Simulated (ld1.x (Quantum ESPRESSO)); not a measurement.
**Pseudopotential generation for thorium: TM, LDA (PW92)**

Task: generate the file, and judge it by its errors in other configurations, its logarithmic derivatives, its ghosts and its cutoff.

Program: ld1.x (Quantum ESPRESSO) 7.5. Reference atom: LDA (PW92), scalar-relativistic, spherical and spin-unpolarised. All values are calculated.

## 1. Settings

The settings as typed:

```
element                 : thorium (Th, Z = 90)
type                    : norm-conserving Troullier–Martins (Kleinman–Bylander form)
frozen core             : [Rn]
valence charge          : 4
reference configuration : 5f0 6d3 7s1 7p0
partial waves           : 7s (bound): rc 3.20 bohr; 7p (bound, empty): rc 3.50 bohr; 6d (bound): rc 2.55 bohr; 5f (bound, empty): rc 1.60 bohr
local potential         : all-electron potential smoothed inside 2.70 bohr (lloc = -1)
core correction         : a·sin(br)/r model core inside 0.95 bohr
```

## 2. The generation run

Input file Th.in:

```
 &input
   title='Th', zed=90., rel=1, dft='PW', iswitch=3,
   config='[Rn] 5f0 6d3 7s1 7p0',
   nld=4, rlderiv=3.80, eminld=-2.0, emaxld=5.0, deld=0.02
 /
 &inputp
   pseudotype=2, tm=.true., lloc=-1, rcloc=2.70,
   nlcc=.true., rcore=0.95,
   file_pseudopw='Th.UPF', file_wfcaegen='ae.wfc', file_wfcncgen='nc.wfc', file_beta='beta', file_chi='chi'
 /
4
7S  1  0   1.00   0.00  3.20  3.20  0.0
7P  2  1   0.00   0.00  3.50  3.50  0.0
6D  3  2   3.00   0.00  2.55  2.55  0.0
5F  4  3   0.00   0.00  1.60  1.60  0.0
 &test
   configts(1)='5f0 6d3 7s1 7p0'
 /
```

Command:

```bash
$ ld1.x < Th.in > Th.out
```

The output, Th.out (without the banner and most projector matrices):

```text
     Program LD1 v.7.5
     --------------------------- All-electron run ----------------------------

     Th
     scalar relativistic calculation

     atomic number is 90.00
     dft =PW   lsd =0 sic =0 latt =0  beta=0.20 tr2=1.0E-14
     Exchange-correlation= PW
                           (   1   4   0   0   0   0   0)
     mesh =1289 r(mesh) =  99.50325 a.u. xmin = -7.00 dx = 0.01250
     1 Ry =  13.60569312 eV, c = 137.03599908

     n l     nl                  e(Ry)          e(Ha)          e(eV)
     1 0     1S 1( 2.00)     -8083.4091     -4041.7045   -109980.3831
     2 0     2S 1( 2.00)     -1498.9623      -749.4811    -20394.4207
     2 1     2P 1( 6.00)     -1254.2593      -627.1296    -17065.0668
     3 0     3S 1( 2.00)      -375.6063      -187.8032     -5110.3844
     3 1     3P 1( 6.00)      -307.3286      -153.6643     -4181.4183
     4 0     4S 1( 2.00)       -94.3172       -47.1586     -1283.2514
     4 1     4P 1( 6.00)       -72.0006       -36.0003      -979.6187
     3 2     3D 1(10.00)      -246.1607      -123.0803     -3349.1869
     5 0     5S 1( 2.00)       -20.7509       -10.3755      -282.3307
     5 1     5P 1( 6.00)       -13.9293        -6.9647      -189.5184
     4 2     4D 1(10.00)       -48.9041       -24.4520      -665.3739
     6 0     6S 1( 2.00)        -3.3200        -1.6600       -45.1709
     5 2     5D 1(10.00)        -6.6105        -3.3053       -89.9411
     4 3     4F 1(14.00)       -24.1581       -12.0790      -328.6876
     6 1     6P 1( 6.00)        -1.6589        -0.8294       -22.5702
     5 3     5F 1( 0.00)        -0.2242        -0.1121        -3.0504
     6 2     6D 1( 3.00)        -0.1952        -0.0976        -2.6561
     7 0     7S 1( 1.00)        -0.3099        -0.1549        -4.2162
     7 1     7P 1( 0.00)        -0.0870        -0.0435        -1.1832

     final scf error:  9.1E-15 reached in  28 iterations

     Etot =  -52868.397049 Ry,  -26434.198524 Ha, -719311.186149 eV

     Ekin =   61681.244130 Ry,   30840.622065 Ha,  839216.079072 eV
     Encl = -133422.707450 Ry,  -66711.353725 Ha,-1815308.413201 eV
     Eh   =   19753.546799 Ry,    9876.773399 Ha,  268760.695833 eV
     Exc  =    -880.480527 Ry,    -440.240264 Ha,  -11979.547854 eV

     normalization and overlap integrals

     s(1S/1S) =  1.000000  <r> =   0.0141  <r2> =    0.0003  r(max) =   0.0084
     s(2S/2S) =  1.000000  <r> =   0.0592  <r2> =    0.0042  r(max) =   0.0498
     s(2P/2P) =  1.000000  <r> =   0.0549  <r2> =    0.0037  r(max) =   0.0423
     s(3S/3S) =  1.000000  <r> =   0.1528  <r2> =    0.0267  r(max) =   0.1405
     s(3P/3P) =  1.000000  <r> =   0.1566  <r2> =    0.0285  r(max) =   0.1441
     s(4S/4S) =  1.000000  <r> =   0.3318  <r2> =    0.1242  r(max) =   0.3167
     s(4P/4P) =  1.000000  <r> =   0.3567  <r2> =    0.1445  r(max) =   0.3371
     s(3D/3D) =  1.000000  <r> =   0.1422  <r2> =    0.0236  r(max) =   0.1165
     s(5S/5S) =  1.000000  <r> =   0.6968  <r2> =    0.5426  r(max) =   0.6621
     s(5P/5P) =  1.000000  <r> =   0.7848  <r2> =    0.6911  r(max) =   0.7318
     s(4D/4D) =  1.000000  <r> =   0.3709  <r2> =    0.1583  r(max) =   0.3371
     s(6S/6S) =  1.000000  <r> =   1.5331  <r2> =    2.6243  r(max) =   1.4017
     s(5D/5D) =  1.000000  <r> =   0.9291  <r2> =    0.9805  r(max) =   0.8396
     s(4F/4F) =  1.000000  <r> =   0.3703  <r2> =    0.1610  r(max) =   0.2975
     s(6P/6P) =  1.000000  <r> =   1.8837  <r2> =    3.9937  r(max) =   1.6698
     s(5F/5F) =  1.000000  <r> =   1.6242  <r2> =    3.3496  r(max) =   1.1476
     s(6D/6D) =  1.000000  <r> =   3.2668  <r2> =   12.7159  r(max) =   2.4601
     s(7S/7S) =  1.000000  <r> =   4.1313  <r2> =   19.2869  r(max) =   3.5349
     s(7P/7P) =  1.000000  <r> =   6.0985  <r2> =   42.6140  r(max) =   5.0794

     ------------------------ End of All-electron run ------------------------

     --------------------- Generating NC pseudopotential ---------------------

      Generating local potential from pseudized AE potential:
      Matching radius rcloc =   2.7000

      Local pseudo, rcloc= 2.719 Estimated cut-off energy=     3.40 Ry

      Computing core charge for nlcc:

       r > 0.95 : true rho core
       r < 0.95 : rho core = a sin(br)/r    a=  38.97  b=   2.61

      Integrated core pseudo-charge :  28.27

      Wfc   7S  rcut= 3.239  Using Troullier-Martins method

      Wfc   7P  rcut= 3.491  Using Troullier-Martins method

      Wfc   6D  rcut= 2.522  Using Troullier-Martins method

      Wfc   5F  rcut= 1.608  Using Troullier-Martins method

     ------------------- End of pseudopotential generation -------------------

     [... the all-electron block is printed once more ...]


     Computing logarithmic derivative in   3.78657
     Computing logarithmic derivative in   3.78657
     Computing the partial wave expansion
     R is outside the sphere for l=    0 j= 0.00
     R is outside the sphere for l=    1 j= 0.00
     R is outside the sphere for l=    2 j= 0.00
     R is outside the sphere for l=    3 j= 0.00

     ---------------------- Testing the pseudopotential ----------------------

     Th
     scalar relativistic calculation

     atomic number is 90.00   valence charge is  4.00
     dft =PW   lsd =0 sic =0 latt =0  beta=0.20 tr2=1.0E-14
     mesh =1289 r(mesh) =  99.50325 xmin = -7.00 dx = 0.01250

     n l     nl             e AE (Ry)        e PS (Ry)    De AE-PS (Ry)
     4 3     5F   1( 0.00)       -0.22420       -0.22418       -0.00002
     3 2     6D   1( 3.00)       -0.19522       -0.19522       -0.00000
     1 0     7S   1( 1.00)       -0.30988       -0.30988        0.00000
     2 1     7P   1( 0.00)       -0.08696       -0.08696       -0.00000

     eps = 4.0E-17  iter =  4

     Etot =  -52868.397049 Ry,  -26434.198524 Ha, -719311.186149 eV
     Etotps =   -59.438540 Ry,     -29.719270 Ha,    -808.702539 eV

     Ekin =       3.713787 Ry,       1.856893 Ha,      50.528644 eV
     Encl =     -11.034693 Ry,      -5.517346 Ha,    -150.134642 eV
     Ehrt =       4.151790 Ry,       2.075895 Ha,      56.487985 eV
     Ecxc =     -56.941453 Ry,     -28.470727 Ha,    -774.727937 eV
     (Ecc =     -54.617955 Ry,     -27.308977 Ha,    -743.115130 eV)
     Epseu=       0.672028 Ry,       0.336014 Ha,       9.143411 eV

     ---------------------- End of pseudopotential test ----------------------
```

Wall time 2.9 s (1 thread of Neoverse-V1, shared host). (Generation and the later configuration tests together.)

All-electron and pseudo partial waves u(r) = r·R(r), from the program's wave files:

| r (bohr) | 6d AE | 6d PS |
| --- | --- | --- |
| 0.175 | 0.0379 | 0.0010 |
| 0.350 | 0.1233 | 0.0077 |
| 0.525 | -0.1459 | 0.0253 |
| 0.700 | -0.2737 | 0.0574 |
| 0.875 | -0.2203 | 0.1056 |
| 1.050 | -0.0740 | 0.1693 |
| 1.225 | 0.0946 | 0.2449 |
| 1.400 | 0.2487 | 0.3267 |
| 1.575 | 0.3737 | 0.4070 |
| 1.750 | 0.4672 | 0.4782 |
| 1.925 | 0.5320 | 0.5345 |
| 2.100 | 0.5729 | 0.5732 |
| 2.275 | 0.5948 | 0.5948 |
| 2.450 | 0.6022 | 0.6022 |
| 2.625 | 0.5989 | 0.5989 |
| 2.800 | 0.5878 | 0.5878 |
| 2.975 | 0.5711 | 0.5711 |
| 3.150 | 0.5508 | 0.5508 |
| 3.325 | 0.5280 | 0.5280 |
| 3.500 | 0.5038 | 0.5038 |
| 3.675 | 0.4789 | 0.4789 |
| 3.850 | 0.4537 | 0.4537 |
| 4.025 | 0.4288 | 0.4288 |
| 4.200 | 0.4043 | 0.4043 |
| 4.375 | 0.3805 | 0.3805 |
| 4.550 | 0.3575 | 0.3575 |

(Continued in part 2 of 2.)
